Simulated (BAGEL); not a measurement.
**doublet [B3PH6]+ at 5 levels**

We compute a comparison of 5 runs (UHF/3-21G, ROHF/6-31G*, UHF/6-31G*, ROHF/def2-SVP, UHF/def2-SVP) of doublet [B3PH6]+. 

The calculation is run with BAGEL 1.2.2.

1 further run of the same task is left out (set aside as unsound or not needed). Runs told in other sessions of the task aren't counted.

## Step 1: Starting point

[B3PH6]+ has 10 atoms, charge +1, and is taken as a doublet. SMILES of the parent species: `BP(B)B`. The coordinates come from a GFN2-xTB relaxation. That shape belongs to the parent species and isn't relaxed for this state.

Bond lengths: B1–P2 1.822 Å, P2–B3 1.822 Å, P2–B4 1.821 Å, B1–H5 1.170 Å, B1–H6 1.169 Å, B3–H7 1.170 Å, B3–H8 1.169 Å, B4–H9 1.170 Å, B4–H10 1.170 Å. Some angles: B1–P2–B3 120.0°, B1–P2–B4 120.0°, B3–P2–B4 120.0°, P2–B1–H5 120.0°, P2–B1–H6 120.2°, P2–B3–H7 120.2°, P2–B3–H8 120.0°, P2–B4–H9 120.1°, P2–B4–H10 120.1°, H5–B1–H6 119.8°.

## Step 2: The energy at UHF/3-21G (density fitting with qzvpp-jkfit) (run 1)

The input, input.json:

```json
{ "bagel" : [

{
  "title" : "molecule",
  "basis" : "3-21g",
  "df_basis" : "qzvpp-jkfit",
  "angstrom" : "true",
  "geometry" : [
    { "atom" : "B", "xyz" : [      -1.723200,      -0.026900,      -0.590170 ] },
    { "atom" : "P", "xyz" : [       0.000460,      -0.001380,      -0.000500 ] },
    { "atom" : "B", "xyz" : [       1.269060,       0.914680,      -0.933440 ] },
    { "atom" : "B", "xyz" : [       0.453890,      -0.887210,       1.524840 ] },
    { "atom" : "H", "xyz" : [      -2.014710,       0.540090,      -1.570820 ] },
    { "atom" : "H", "xyz" : [      -2.539700,      -0.615390,       0.005320 ] },
    { "atom" : "H", "xyz" : [       2.376550,       0.934060,      -0.556470 ] },
    { "atom" : "H", "xyz" : [       0.978570,       1.482320,      -1.913510 ] },
    { "atom" : "H", "xyz" : [      -0.360010,      -1.472900,       2.126880 ] },
    { "atom" : "H", "xyz" : [       1.559090,      -0.867360,       1.907880 ] }
  ]
},

{
  "title" : "uhf",
  "charge" : 1,
  "nopen" : 1
},

{
  "title" : "print",
  "file" : "orbitals.molden",
  "orbitals" : "true"
}

]}
```

The run is started by

```bash
$ BAGEL_NUM_THREADS=1 BAGEL input.json > input.out
```

What it wrote:

```text
* using 1 threads per process

  ===============================================================
  ===============================================================

  *** Geometry ***

  { "atom" : "B", "xyz" : [     -3.256376,     -0.050834,     -1.115260 ] },
  { "atom" : "P", "xyz" : [      0.000869,     -0.002608,     -0.000945 ] },
  { "atom" : "B", "xyz" : [      2.398176,      1.728495,     -1.763946 ] },
  { "atom" : "B", "xyz" : [      0.857728,     -1.676584,      2.881530 ] },
  { "atom" : "H", "xyz" : [     -3.807250,      1.020622,     -2.968420 ] },
  { "atom" : "H", "xyz" : [     -4.799337,     -1.162919,      0.010053 ] },
  { "atom" : "H", "xyz" : [      4.491029,      1.765118,     -1.051576 ] },
  { "atom" : "H", "xyz" : [      1.849229,      2.801179,     -3.616010 ] },
  { "atom" : "H", "xyz" : [     -0.680320,     -2.783378,      4.019221 ] },
  { "atom" : "H", "xyz" : [      2.946253,     -1.639073,      3.605371 ] },

  Number of auxiliary basis functions:      461

  Since a DF basis is specified, we compute 2- and 3-index integrals:
    o Being stored without compression. Storage requirement is 0.010 GB

  Number of basis functions:       52
  Number of electrons      :       36

    * METHOD: MOLECULE                             0.38

  *** Open-shell HF ***

  === Nuclear Repulsion ===
   120.5265896281

      * DIIS with orbital gradients will be used.

  === UHF iteration (3-21g) ===
      0       -415.65256294          0.02682365           0.13
      1       -415.73906955          0.00691863           0.14
      2       -415.74501893          0.00182421           0.16
      3       -415.74572418          0.00051789           0.16
      4       -415.74582117          0.00014053           0.15
      5       -415.74584429          0.00003865           0.14
      6       -415.74584738          0.00001781           0.14
      7       -415.74584800          0.00001076           0.14
      8       -415.74584811          0.00000362           0.14
      9       -415.74584812          0.00000066           0.18
     10       -415.74584814          0.00000033           0.13
     11       -415.74584815          0.00000013           0.13
     12       -415.74584815          0.00000003           0.13
     13       -415.74584815          0.00000001           0.13
    * SCF iteration converged.

    * S^2 (UHF) is 0.7556

    * Permanent dipole moment:
           (    0.000532,    -0.001453,    -0.000432) a.u.

    * METHOD: UHF                                  2.20

    * METHOD: PRINT                                0.02

  ===============================================================
```

Wall time 3.3 s (1 thread of AMD EPYC, shared host); peak memory 0.08 GiB.

## Step 3: A single-point energy at ROHF/6-31G(d) (density fitting with qzvpp-jkfit, spherical functions) (run 2)

The input, hf.json:

```json
{ "bagel" : [

{
  "title" : "molecule",
  "basis" : "6-31gs.json",
  "df_basis" : "qzvpp-jkfit",
  "angstrom" : "true",
  "geometry" : [
    { "atom" : "B", "xyz" : [   -1.723200,   -0.026900,   -0.590170 ] },
    { "atom" : "P", "xyz" : [    0.000460,   -0.001380,   -0.000500 ] },
    { "atom" : "B", "xyz" : [    1.269060,    0.914680,   -0.933440 ] },
    { "atom" : "B", "xyz" : [    0.453890,   -0.887210,    1.524840 ] },
    { "atom" : "H", "xyz" : [   -2.014710,    0.540090,   -1.570820 ] },
    { "atom" : "H", "xyz" : [   -2.539700,   -0.615390,    0.005320 ] },
    { "atom" : "H", "xyz" : [    2.376550,    0.934060,   -0.556470 ] },
    { "atom" : "H", "xyz" : [    0.978570,    1.482320,   -1.913510 ] },
    { "atom" : "H", "xyz" : [   -0.360010,   -1.472900,    2.126880 ] },
    { "atom" : "H", "xyz" : [    1.559090,   -0.867360,    1.907880 ] }
  ]
},
{ "title" : "rohf", "charge" : 1, "nopen" : 1 },
{ "title" : "print", "file" : "orbitals.molden", "orbitals" : "true" }

]}
```

The basis set 6-31G* is read from a file made from the Basis Set Exchange's data (not shown).

The run is started by

```bash
$ BAGEL_NUM_THREADS=1 BAGEL hf.json > hf.out
```

What it wrote:

```text
* using 1 threads per process

  ===============================================================
  ===============================================================

  *** Geometry ***

  { "atom" : "B", "xyz" : [     -3.256376,     -0.050834,     -1.115260 ] },
  { "atom" : "P", "xyz" : [      0.000869,     -0.002608,     -0.000945 ] },
  { "atom" : "B", "xyz" : [      2.398176,      1.728495,     -1.763946 ] },
  { "atom" : "B", "xyz" : [      0.857728,     -1.676584,      2.881530 ] },
  { "atom" : "H", "xyz" : [     -3.807250,      1.020622,     -2.968420 ] },
  { "atom" : "H", "xyz" : [     -4.799337,     -1.162919,      0.010053 ] },
  { "atom" : "H", "xyz" : [      4.491029,      1.765118,     -1.051576 ] },
  { "atom" : "H", "xyz" : [      1.849229,      2.801179,     -3.616010 ] },
  { "atom" : "H", "xyz" : [     -0.680320,     -2.783378,      4.019221 ] },
  { "atom" : "H", "xyz" : [      2.946253,     -1.639073,      3.605371 ] },

  Number of auxiliary basis functions:      461

  Since a DF basis is specified, we compute 2- and 3-index integrals:
    o Being stored without compression. Storage requirement is 0.019 GB

  Number of basis functions:       72
  Number of electrons      :       36

    * METHOD: MOLECULE                             0.50

  *** Open-shell HF ***

  === Nuclear Repulsion ===
   120.5265896281

      * DIIS with orbital gradients will be used.

  === ROHF iteration (6-31gs.json) ===
      0       -417.81959433          0.02300891           0.21
      1       -417.90597708          0.00648739           0.28
      2       -417.91302256          0.00176340           0.28
      3       -417.91379193          0.00048439           0.20
      4       -417.91386074          0.00010087           0.20
      5       -417.91386736          0.00001900           0.27
      6       -417.91386756          0.00000961           0.19
      7       -417.91386759          0.00000578           0.20
      8       -417.91386761          0.00000139           0.20
      9       -417.91386762          0.00000020           0.19
     10       -417.91386762          0.00000011           0.19
     11       -417.91386762          0.00000003           0.19
     12       -417.91386762          0.00000001           0.22
     13       -417.91386762          0.00000000           0.19
    * SCF iteration converged.

    * S^2 (ROHF) is 0.7500

    * Permanent dipole moment:
           (    0.000376,    -0.000889,    -0.000134) a.u.

    * METHOD: ROHF                                 3.32

    * METHOD: PRINT                                0.04

  ===============================================================
```

Wall time 4.5 s (1 thread of AMD EPYC, shared host); peak memory 0.098 GiB.

Run 3 isn't shown in full; the table further down has it.

## Step 4: A single-point energy at ROHF/def2-SVP (density fitting with qzvpp-jkfit) (run 4)

The input, input.json:

```json
{ "bagel": [

{
  "title": "molecule",
  "basis": "svp",
  "df_basis": "qzvpp-jkfit",
  "angstrom": true,
  "geometry": [
    { "atom": "B", "xyz": [   -1.723200,   -0.026900,   -0.590170 ] },
    { "atom": "P", "xyz": [    0.000460,   -0.001380,   -0.000500 ] },
    { "atom": "B", "xyz": [    1.269060,    0.914680,   -0.933440 ] },
    { "atom": "B", "xyz": [    0.453890,   -0.887210,    1.524840 ] },
    { "atom": "H", "xyz": [   -2.014710,    0.540090,   -1.570820 ] },
    { "atom": "H", "xyz": [   -2.539700,   -0.615390,    0.005320 ] },
    { "atom": "H", "xyz": [    2.376550,    0.934060,   -0.556470 ] },
    { "atom": "H", "xyz": [    0.978570,    1.482320,   -1.913510 ] },
    { "atom": "H", "xyz": [   -0.360010,   -1.472900,    2.126880 ] },
    { "atom": "H", "xyz": [    1.559090,   -0.867360,    1.907880 ] }
  ]
},
{ "title": "rohf", "charge": 1, "nopen": 1 },
{ "title": "print", "file": "orbitals.molden", "orbitals": true }

]}
```

The run is started by

```bash
$ BAGEL_NUM_THREADS=1 BAGEL input.json > input.out
```

What it wrote:

```text
* using 1 threads per process

  ===============================================================
  ===============================================================

  *** Geometry ***

  { "atom" : "B", "xyz" : [     -3.256376,     -0.050834,     -1.115260 ] },
  { "atom" : "P", "xyz" : [      0.000869,     -0.002608,     -0.000945 ] },
  { "atom" : "B", "xyz" : [      2.398176,      1.728495,     -1.763946 ] },
  { "atom" : "B", "xyz" : [      0.857728,     -1.676584,      2.881530 ] },
  { "atom" : "H", "xyz" : [     -3.807250,      1.020622,     -2.968420 ] },
  { "atom" : "H", "xyz" : [     -4.799337,     -1.162919,      0.010053 ] },
  { "atom" : "H", "xyz" : [      4.491029,      1.765118,     -1.051576 ] },
  { "atom" : "H", "xyz" : [      1.849229,      2.801179,     -3.616010 ] },
  { "atom" : "H", "xyz" : [     -0.680320,     -2.783378,      4.019221 ] },
  { "atom" : "H", "xyz" : [      2.946253,     -1.639073,      3.605371 ] },

  Number of auxiliary basis functions:      461

  Since a DF basis is specified, we compute 2- and 3-index integrals:
    o Being stored without compression. Storage requirement is 0.030 GB

  Number of basis functions:       90
  Number of electrons      :       36

    * METHOD: MOLECULE                             0.51

  *** Open-shell HF ***

  === Nuclear Repulsion ===
   120.5265896281

      * DIIS with orbital gradients will be used.

  === ROHF iteration (svp) ===
      0       -417.64305900          0.02330298           0.25
      1       -417.75533129          0.00635314           0.23
      2       -417.76463988          0.00172084           0.24
      3       -417.76553136          0.00054082           0.24
      4       -417.76565086          0.00009138           0.24
      5       -417.76565820          0.00001168           0.27
      6       -417.76565822          0.00000396           0.27
      7       -417.76565821          0.00000250           0.25
      8       -417.76565821          0.00000128           0.23
      9       -417.76565821          0.00000013           0.25
     10       -417.76565821          0.00000006           0.28
     11       -417.76565821          0.00000003           0.26
     12       -417.76565821          0.00000001           0.26
     13       -417.76565821          0.00000000           0.31
    * SCF iteration converged.

    * S^2 (ROHF) is 0.7500

    * Permanent dipole moment:
           (    0.000417,    -0.001006,    -0.000163) a.u.

    * METHOD: ROHF                                 3.94

    * METHOD: PRINT                                0.06

  ===============================================================
```

Run time: 5.1 s. Hardware: 1 thread of AMD EPYC, shared host; peak memory 0.12 GiB.

## Step 5: The energy at UHF/def2-SVP (density fitting with qzvpp-jkfit) (run 5)

The input, calc.json:

```json
{ "bagel": [

{
  "title": "molecule",
  "basis": "svp",
  "df_basis": "qzvpp-jkfit",
  "angstrom": true,
  "geometry": [
    { "atom": "B", "xyz": [   -1.723200,   -0.026900,   -0.590170 ] },
    { "atom": "P", "xyz": [    0.000460,   -0.001380,   -0.000500 ] },
    { "atom": "B", "xyz": [    1.269060,    0.914680,   -0.933440 ] },
    { "atom": "B", "xyz": [    0.453890,   -0.887210,    1.524840 ] },
    { "atom": "H", "xyz": [   -2.014710,    0.540090,   -1.570820 ] },
    { "atom": "H", "xyz": [   -2.539700,   -0.615390,    0.005320 ] },
    { "atom": "H", "xyz": [    2.376550,    0.934060,   -0.556470 ] },
    { "atom": "H", "xyz": [    0.978570,    1.482320,   -1.913510 ] },
    { "atom": "H", "xyz": [   -0.360010,   -1.472900,    2.126880 ] },
    { "atom": "H", "xyz": [    1.559090,   -0.867360,    1.907880 ] }
  ]
},
{ "title": "uhf", "charge": 1, "nopen": 1 },
{ "title": "print", "file": "orbitals.molden", "orbitals": true }

]}
```

The run is started by

```bash
$ BAGEL_NUM_THREADS=1 BAGEL calc.json > calc.out
```

What it wrote:

```text
* using 1 threads per process

  ===============================================================
  ===============================================================

  *** Geometry ***

  { "atom" : "B", "xyz" : [     -3.256376,     -0.050834,     -1.115260 ] },
  { "atom" : "P", "xyz" : [      0.000869,     -0.002608,     -0.000945 ] },
  { "atom" : "B", "xyz" : [      2.398176,      1.728495,     -1.763946 ] },
  { "atom" : "B", "xyz" : [      0.857728,     -1.676584,      2.881530 ] },
  { "atom" : "H", "xyz" : [     -3.807250,      1.020622,     -2.968420 ] },
  { "atom" : "H", "xyz" : [     -4.799337,     -1.162919,      0.010053 ] },
  { "atom" : "H", "xyz" : [      4.491029,      1.765118,     -1.051576 ] },
  { "atom" : "H", "xyz" : [      1.849229,      2.801179,     -3.616010 ] },
  { "atom" : "H", "xyz" : [     -0.680320,     -2.783378,      4.019221 ] },
  { "atom" : "H", "xyz" : [      2.946253,     -1.639073,      3.605371 ] },

  Number of auxiliary basis functions:      461

  Since a DF basis is specified, we compute 2- and 3-index integrals:
    o Being stored without compression. Storage requirement is 0.030 GB

  Number of basis functions:       90
  Number of electrons      :       36

    * METHOD: MOLECULE                             0.48

  *** Open-shell HF ***

  === Nuclear Repulsion ===
   120.5265896281

      * DIIS with orbital gradients will be used.

  === UHF iteration (svp) ===
      0       -417.64305900          0.02330298           0.27
      1       -417.75755703          0.00635764           0.26
      2       -417.76769325          0.00174944           0.26
      3       -417.76885956          0.00057461           0.25
      4       -417.76908100          0.00012192           0.39
      5       -417.76911358          0.00001577           0.28
      6       -417.76911578          0.00000465           0.26
      7       -417.76911627          0.00000269           0.28
      8       -417.76911642          0.00000161           0.33
      9       -417.76911643          0.00000062           0.26
     10       -417.76911644          0.00000031           0.25
     11       -417.76911644          0.00000009           0.27
     12       -417.76911644          0.00000002           0.28
     13       -417.76911644          0.00000001           0.26
    * SCF iteration converged.

    * S^2 (UHF) is 0.7598

    * Permanent dipole moment:
           (    0.000415,    -0.001011,    -0.000175) a.u.

    * METHOD: UHF                                  4.32

    * METHOD: PRINT                                0.05

  ===============================================================
```

It took 5.4 s on 1 thread of AMD EPYC, shared host; peak memory 0.12 GiB.

## Step 6: All runs side by side

```tsv
run	level	energy (Eh)	⟨S²⟩	wall time
1	UHF/3-21G (density fitting with qzvpp-jkfit)	-415.745848	0.756	3.3 s
2	ROHF/6-31G* (density fitting with qzvpp-jkfit, spherical functions)	-417.913868	0.750	4.5 s
3	UHF/6-31G* (density fitting with qzvpp-jkfit, spherical functions)	-417.917353	0.760	4.5 s
4	ROHF/def2-SVP (density fitting with qzvpp-jkfit)	-417.765658	0.750	5.1 s
5	UHF/def2-SVP (density fitting with qzvpp-jkfit)	-417.769116	0.760	5.4 s
```

## Step 7: Outcome

| quantity | value |
| --- | --- |
| run 5: total energy | -417.76912 Eh |
| run 5: ⟨S²⟩ | 0.760 |

What this shows: All runs together took 23 s, the longest 5.4 s.
